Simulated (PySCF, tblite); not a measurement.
# C2H10Ge2OSi2: geometry, infrared bands and NMR shifts

Wanted: the infrared bands and NMR shifts of C2H10Ge2OSi2 (`C#C[SiH2][SiH2][O][GeH2][GeH3]`), by calculation.

The runs use tblite 0.8.0 and PySCF 2.14.0, with density-fitted response routines of our own; the level of theory stands in each step. All values are computed, except where a source is named. Atoms are numbered from 0 throughout.

### Step 1. The starting structure

17 atoms, charge 0, multiplicity 1; geometry from: force field or distance geometry start.

Bonds of the start (Å): C0–C1 1.19, C1–Si2 1.83, Si2–Si3 2.23, Si3–O4 1.72, O4–Ge5 1.81, Ge5–Ge6 2.39, C0–H7 1.06, Si2–H8 1.47, Si2–H9 1.48, Si3–H10 1.47, Si3–H11 1.48, Ge5–H12 1.55, Ge5–H13 1.55, Ge6–H14 1.55, Ge6–H15 1.56, Ge6–H16 1.55.

### Step 2. Relaxing the molecule with GFN2-xTB

Job settings and geometry (Å):

```
{"job": {"kind": "relax", "xc": "GFN2-xTB", "basis": "xTB"}, "charge": 0, "multiplicity": 1}
C      1.499000     2.194400    -0.704600
C      1.411700     1.477700     0.246900
Si     1.310100     0.374500     1.703200
Si     0.920100    -1.713900     1.015800
O     -0.719900    -1.925200     0.544900
Ge    -0.879800    -1.182600    -1.092800
Ge    -2.231400     0.784600    -0.923800
H      1.559700     2.836900    -1.543500
H      2.574500     0.422200     2.442500
H      0.197300     0.818400     2.574700
H      1.849200    -2.094700    -0.055100
H      1.174500    -2.617200     2.165300
H      0.482500    -0.796400    -1.718400
H     -1.572300    -2.190200    -2.038400
H     -2.286100     1.502400    -2.293600
H     -3.667700     0.379700    -0.476000
H     -1.628500     1.741600     0.143000
```

Launch:

```
$ OMP_NUM_THREADS=1 python probes_run.py task.json out
```

The driver reads the jobs from task.json and runs them one after another.

The program printed:

```text
step      E/eV     max force
  0    -563.96130    2.236
  1    -564.09464    2.185
  2    -564.13100    3.104
  3    -564.27769    0.764
  4    -564.33412    0.594
  5    -564.41839    0.501
  6    -564.43776    0.393
  7    -564.48926    0.501
  8    -564.51068    0.497
  9    -564.54390    0.366
 10    -564.56496    0.324
 11    -564.58130    0.277
 12    -564.59012    0.245
 13    -564.59747    0.223
 14    -564.60497    0.247
 15    -564.61373    0.262
 16    -564.62287    0.248
 17    -564.62973    0.231
 18    -564.63470    0.195
 19    -564.64017    0.259
 20    -564.64690    0.259
 21    -564.65488    0.201
 22    -564.66229    0.167
 23    -564.66680    0.138
 24    -564.66892    0.100
 25    -564.67050    0.101
 26    -564.67265    0.136
 27    -564.67578    0.176
 28    -564.67968    0.193
 29    -564.68321    0.126
 30    -564.68576    0.114
 31    -564.68764    0.117
 32    -564.68966    0.116
 33    -564.69226    0.128
 34    -564.69488    0.100
 35    -564.69652    0.085
 36    -564.69754    0.083
 37    -564.69863    0.074
 38    -564.69976    0.081
 39    -564.70067    0.078
 40    -564.70125    0.088
 41    -564.70166    0.047
 42    -564.70203    0.067
 43    -564.70236    0.066
 44    -564.70277    0.067
 45    -564.70315    0.063
 46    -564.70357    0.044
 47    -564.70396    0.044
 48    -564.70429    0.041
 49    -564.70456    0.048
 50    -564.70489    0.051
 51    -564.70547    0.074
 52    -564.70651    0.101
 53    -564.70796    0.102
 54    -564.70927    0.074
 55    -564.71002    0.057
 56    -564.71048    0.055
 57    -564.71108    0.075
 58    -564.71220    0.100
 59    -564.71383    0.137
 60    -564.71507    0.123
 61    -564.71639    0.078
 62    -564.71693    0.059
 63    -564.71748    0.047
 64    -564.71812    0.079
 65    -564.71930    0.107
 66    -564.72059    0.103
 67    -564.72175    0.074
 68    -564.72243    0.052
 69    -564.72282    0.053
 70    -564.72325    0.055
 71    -564.72399    0.068
 72    -564.72520    0.089
 73    -564.72672    0.104
 74    -564.72794    0.089
 75    -564.72858    0.054
 76    -564.72909    0.053
 77    -564.72963    0.045
 78    -564.73119    0.073
 79    -564.73225    0.084
 80    -564.73366    0.089
 81    -564.73478    0.087
 82    -564.73581    0.076
 83    -564.73637    0.054
 84    -564.73679    0.052
 85    -564.73717    0.044
 86    -564.73760    0.063
 87    -564.73812    0.076
 88    -564.73872    0.087
 89    -564.73929    0.054
 90    -564.73968    0.039
 91    -564.73983    0.033
 92    -564.74009    0.042
 93    -564.74053    0.070
 94    -564.74125    0.083
 95    -564.74203    0.078
 96    -564.74251    0.049
 97    -564.74278    0.049
 98    -564.74304    0.048
 99    -564.74343    0.066
100    -564.74401    0.062
101    -564.74447    0.048
102    -564.74476    0.035
103    -564.74490    0.056
104    -564.74501    0.037
105    -564.74509    0.022
106    -564.74520    0.023
107    -564.74531    0.035
108    -564.74550    0.038
109    -564.74560    0.028
110    -564.74572    0.017
111    -564.74579    0.017
112    -564.74587    0.022
113    -564.74594    0.023
114    -564.74601    0.018
115    -564.74610    0.024
116    -564.74619    0.023
117    -564.74630    0.029
118    -564.74640    0.029
119    -564.74649    0.020
120    -564.74654    0.016
121    -564.74658    0.014
122    -564.74662    0.017
123    -564.74667    0.024
124    -564.74676    0.029
125    -564.74688    0.032
126    -564.74703    0.032
127    -564.74716    0.021
128    -564.74724    0.017
129    -564.74728    0.015
130    -564.74733    0.017
131    -564.74740    0.024
132    -564.74752    0.028
133    -564.74768    0.036
134    -564.74786    0.036
135    -564.74807    0.035
136    -564.74831    0.046
137    -564.74857    0.055
138    -564.74891    0.058
139    -564.74933    0.048
140    -564.75000    0.071
141    -564.75028    0.060
142    -564.75092    0.053
143    -564.74896    0.261
144    -564.75236    0.047
145    -564.75313    0.036
146    -564.75237    0.213
147    -564.75465    0.036
148    -564.75523    0.038
149    -564.75562    0.085
150    -564.75607    0.043
151    -564.75629    0.043
152    -564.75729    0.050
153    -564.75789    0.056
154    -564.75864    0.075
155    -564.75920    0.058
156    -564.75954    0.030
157    -564.75972    0.021
158    -564.75981    0.018
159    -564.75998    0.022
160    -564.76008    0.022
161    -564.76018    0.019
162    -564.76026    0.016
163    -564.76032    0.015
164    -564.76036    0.014
165    -564.76040    0.013
166    -564.76043    0.012
167    -564.76045    0.012
168    -564.76048    0.013
169    -564.76050    0.013
170    -564.76053    0.011
171    -564.76055    0.012
172    -564.76057    0.014
173    -564.76059    0.014
174    -564.76061    0.015
175    -564.76064    0.018
176    -564.76067    0.020
177    -564.76071    0.018
178    -564.76074    0.013
179    -564.76076    0.011
180    -564.76079    0.013
181    -564.76081    0.017
182    -564.76084    0.021
183    -564.76088    0.023
184    -564.76095    0.024
185    -564.76104    0.023
186    -564.76114    0.020
187    -564.76121    0.017
188    -564.76125    0.016
189    -564.76128    0.015
190    -564.76133    0.018
191    -564.76139    0.022
192    -564.76145    0.019
193    -564.76149    0.013
194    -564.76152    0.009
```

Step by step: (not every step is listed)

```tsv
step	energy from step 0 (eV)	largest force (eV/Å)
0	0.0000	2.2365
1	-0.1333	2.1854
2	-0.1697	3.1038
3	-0.3164	0.7645
4	-0.3728	0.5940
5	-0.4571	0.5007
6	-0.4765	0.3932
7	-0.5280	0.5009
8	-0.5494	0.4973
26	-0.7113	0.1362
44	-0.7415	0.0672
62	-0.7556	0.0587
80	-0.7724	0.0892
98	-0.7817	0.0483
116	-0.7849	0.0234
134	-0.7866	0.0355
152	-0.7960	0.0505
170	-0.7992	0.0110
188	-0.7999	0.0163
189	-0.8000	0.0149
190	-0.8000	0.0182
191	-0.8001	0.0221
192	-0.8001	0.0190
193	-0.8002	0.0132
194	-0.8002	0.0094
```

Close pairs (by a distance rule), those that changed most:

```tsv
bond	before (Å)	after (Å)	change (Å)
Si3–O4	1.719	1.625	-0.094
Si2–Si3	2.233	2.315	+0.082
Ge6–H16	1.555	1.500	-0.055
O4–Ge5	1.805	1.752	-0.054
Ge6–H15	1.558	1.508	-0.050
Ge6–H14	1.547	1.499	-0.049
Ge5–H12	1.548	1.517	-0.031
C1–Si2	1.830	1.858	+0.028
```

The end geometry stands in the next job.

### Step 3. Harmonic vibrations with GFN2-xTB

Job settings and geometry (Å):

```
{"job": {"kind": "ir", "xc": "GFN2-xTB", "basis": "xTB"}, "charge": 0, "multiplicity": 1}
C      1.007526     2.093793    -0.858216
C      1.270871     1.516256     0.166384
Si     1.573229     0.450200     1.657966
Si     0.752051    -1.675751     1.254187
O      0.307048    -1.813248    -0.302808
Ge    -0.618407    -1.030107    -1.567053
Ge    -2.081238     0.610324    -0.659605
H      0.836046     2.658675    -1.732297
H      3.022134     0.538220     1.900248
H      0.902644     1.165859     2.759496
H      1.723537    -2.764940     1.385501
H     -0.431060    -1.979703     2.080271
H      0.451811    -0.560858    -2.534086
H     -1.298257    -2.226212    -2.216143
H     -2.105022     1.891948    -1.436318
H     -3.516535     0.147730    -0.671655
H     -1.803375     0.989845     0.764219
```

The program printed:

```text
mode    cm-1     km/mol
  1      24.5      0.03
  2      48.4      0.37
  3      63.0      0.43
  4      72.4      2.60
  5      82.1      1.54
  6     128.1      3.89
  7     134.8      2.07
  8     202.2      4.85
  9     204.8      2.08
 10     254.8      3.56
 11     271.7     23.68
 12     337.8     46.28
 13     355.0     37.03
 14     394.2     30.91
 15     414.8     39.77
 16     448.4     72.37
 17     460.6      0.52
 18     462.0      2.18
 19     562.1      9.56
 20     615.3    179.61
 21     617.5     52.90
 22     631.0     33.07
 23     642.1    291.74
 24     668.2     25.33
 25     678.5     98.11
 26     694.9    634.25
 27     742.4    254.45
 28     756.1    763.00
 29     776.1    105.94
 30     808.3    163.06
 31     853.1     97.64
 32     855.3     97.83
 33     871.0    151.63
 34     934.8    324.87
 35    1801.8    316.05
 36    1871.3    473.68
 37    1904.3    292.22
 38    1995.5    580.89
 39    2028.1    450.78
 40    2122.7    212.47
 41    2156.0    446.00
 42    2179.7     63.79
 43    2185.6    225.00
 44    2213.2    382.80
 45    3321.2      0.83
```

Which atoms move in the most intense modes:

```tsv
cm⁻¹	km/mol	atoms
695	634.2	Si2 27 %, H9 17 %, H8 12 %, H7 11 %
756	763.0	H13 23 %, H12 22 %, H16 16 %, H15 15 %
935	324.9	O4 70 %, Si3 22 %
1871	473.7	H12 62 %, H13 34 %
1996	580.9	H15 38 %, H16 37 %, H14 24 %
2028	450.8	H14 57 %, H16 40 %
2156	446.0	H9 89 %
2213	382.8	H10 94 %
```

### Step 4. Nuclear shieldings: PBE0/pcSseg-1

Settings changed since step 3:

```diff
@@ -1,2 +1,2 @@
-{"job": {"kind": "ir", "xc": "GFN2-xTB", "basis": "xTB"}, "charge": 0, "multiplicity": 1}
+{"job": {"kind": "nmr", "xc": "PBE0", "basis": "pcSseg-1"}, "charge": 0, "multiplicity": 1}
 C      1.007526     2.093793    -0.858216
```

With the program's defaults for keys left out, this is: GIAO PBE0/pcSseg-1 NMR shielding, non-relativistic, gas phase.

The program printed:

```text
coarse grid: 67920 points
cycle   1  E = -4888.7761277952  dE = -7.322e-01  |g| = 1.457e+00  |ddm| = 4.037e+00
cycle   2  E = -4888.2975776091  dE =  4.786e-01  |g| = 2.065e+00  |ddm| = 2.509e+00
cycle   3  E = -4888.9491362259  dE = -6.516e-01  |g| = 4.802e-01  |ddm| = 2.126e+00
cycle   4  E = -4888.9902342517  dE = -4.110e-02  |g| = 9.365e-02  |ddm| = 4.171e-01
cycle   5  E = -4888.9909369562  dE = -7.027e-04  |g| = 3.515e-02  |ddm| = 8.084e-02
cycle   6  E = -4888.9911572380  dE = -2.203e-04  |g| = 1.872e-02  |ddm| = 3.564e-02
cycle   7  E = -4888.9912418146  dE = -8.458e-05  |g| = 2.337e-03  |ddm| = 1.417e-02
cycle   8  E = -4888.9912432179  dE = -1.403e-06  |g| = 5.425e-04  |ddm| = 3.316e-03
final grid: 137272 points
cycle   9  E = -4888.9912331184  dE = -4.979e-08  |g| = 6.200e-04  |ddm| = 2.936e-03
cycle  10  E = -4888.9912330324  dE =  8.597e-08  |g| = 8.550e-04  |ddm| = 1.542e-03
cycle  11  E = -4888.9912332125  dE = -1.801e-07  |g| = 2.366e-04  |ddm| = 8.521e-04
cycle  12  E = -4888.9912332267  dE = -1.423e-08  |g| = 1.744e-05  |ddm| = 1.770e-04
cycle  13  E = -4888.9912332268  dE = -3.456e-11  |g| = 8.315e-06  |ddm| = 1.942e-05
converged SCF energy = -4888.9912332268

GIAO shielding tensors (ppm)
atom      isotropic    diamagn.    paramagn.     s11        s22        s33       span
  0 C       75.624     260.870    -185.246    -12.497     -2.240    241.610    254.107
  1 C       97.231     265.460    -168.229      3.325     11.247    277.120    273.795
  2 Si     454.906     881.775    -426.868    436.030    460.085    468.604     32.574
  3 Si     379.721     880.051    -500.331    320.854    346.013    472.295    151.441
  4 O      358.592     404.812     -46.220    244.240    407.522    424.016    179.776
  5 Ge    1375.035    2755.914   -1380.879   1217.242   1314.342   1593.521    376.279
  6 Ge    1670.935    2758.254   -1087.319   1646.986   1672.016   1693.804     46.818
  7 H       29.623      33.663      -4.040     23.764     26.471     38.634     14.869
  8 H       27.486      28.046      -0.560     23.755     25.145     33.558      9.803
  9 H       27.476      29.094      -1.619     24.243     25.423     32.761      8.518
 10 H       26.083      28.515      -2.432     22.046     24.211     31.992      9.946
 11 H       26.114      29.695      -3.581     22.836     24.186     31.321      8.484
 12 H       25.822      30.116      -4.294     20.087     21.329     36.049     15.962
 13 H       26.039      28.525      -2.486     18.927     21.471     37.718     18.791
 14 H       28.366      31.131      -2.765     21.325     23.656     40.116     18.791
 15 H       28.158      29.764      -1.605     21.072     22.106     41.298     20.226
 16 H       27.990      31.531      -3.541     21.019     24.354     38.595     17.576
```

Run time: 41 s. Hardware: 1 thread of AMD EPYC 9R45, shared host; peak memory 1.1 GiB.

Shifts follow as δ = σ(reference) − σ, with reference shieldings (ppm) from runs at the same level and on the same kind of geometry: 1H TMS 31.72, 13C TMS 186.9, 29Si TMS 349.2, 17O H2O 336.1, 73Ge GeMe4 1331. The references are single molecules in the gas phase, so shifts against H2O, NH3, PH3, H3PO4 or CFCl3 are not on the usual liquid scales and can be off by tens of ppm. Atoms listed in one row are averaged.

```tsv
atoms	environment	σ (ppm)	δ (ppm)
C0	terminal alkyne carbon	75.6	111.3
C1	alkyne carbon	97.2	89.7
H12, H13	hydrogen on a germanium bonded to Ge, O	25.93	5.79
H10, H11	hydrogen on a silicon bonded to O, Si	26.10	5.62
H8, H9	hydrogen on a silicon bonded to C, Si	27.48	4.24
H14, H15, H16	hydrogen on a germanium bonded to Ge	28.17	3.55
H7	hydrogen on a terminal alkyne carbon	29.62	2.09
Si3	silicon bonded to O, Si, 2 H	379.7	-30.6
Si2	silicon bonded to C, Si, 2 H	454.9	-105.7
O4	oxygen bonded to Ge, Si	358.6	-22.5
Ge5	germanium bonded to Ge, O, 2 H	1375	-44
Ge6	germanium bonded to Ge, 3 H	1671	-340
```

Charges from the same density, by scheme (e):

```tsv
atoms	Mulliken	IAO	Hirshfeld	ESP fit
C0	-0.19	-0.20	-0.07	-0.35
C1	-0.19	-0.30	-0.14	-0.12
Si2	0.30	0.42	0.26	0.26
Si3	0.63	0.75	0.31	0.45
O4	-0.83	-0.85	-0.32	-0.40
Ge5	0.53	0.63	0.33	0.34
Ge6	-0.08	0.18	0.20	0.14
```

Mayer bond orders: C0–C1 2.55, C1–Si2 0.90, Si2–Si3 0.86, Si3–O4 0.98, O4–Ge5 0.72, Ge5–Ge6 0.90.

### Step 5. What came out

| quantity | value |
| --- | --- |
| strongest single infrared mode (GFN2-xTB) | 756 cm⁻¹, 763 km/mol |
| zero-point energy (GFN2-xTB) | 57.0 kcal/mol |
| 13C shifts against TMS (PBE0/pcSseg-1) | 111.3, 89.7 ppm |
| 1H shifts against TMS (PBE0/pcSseg-1, means over atoms taken as alike) | 5.79, 5.62, 4.24, 3.55, 2.09 ppm |
| 29Si shifts against TMS (PBE0/pcSseg-1) | -30.6, -105.7 ppm |
| 17O shifts against H2O (PBE0/pcSseg-1) | -22.5 ppm |
| 73Ge shifts against GeMe4 (PBE0/pcSseg-1) | -44, -340 ppm |

In words: Over 194 steps the energy fell by 0.800 eV; of the close pairs, Si3–O4 changed most, 1.719 to 1.625 Å. All 45 modes are real, so the xTB geometry is a minimum. The strongest single mode, at 756 cm⁻¹, is spread over several atoms, H13, H12, H16, H15 among them. GFN2-xTB is a fitted tight-binding method: band positions and strengths are rough. Its intensities can rank the bands wrongly. At PBE0/pcSseg-1: The largest span, 376 ppm, is at Ge5, where the paramagnetic term is -1381 ppm. Spin-orbit coupling is left out, which matters for shieldings and couplings at and beside the heavy atoms.
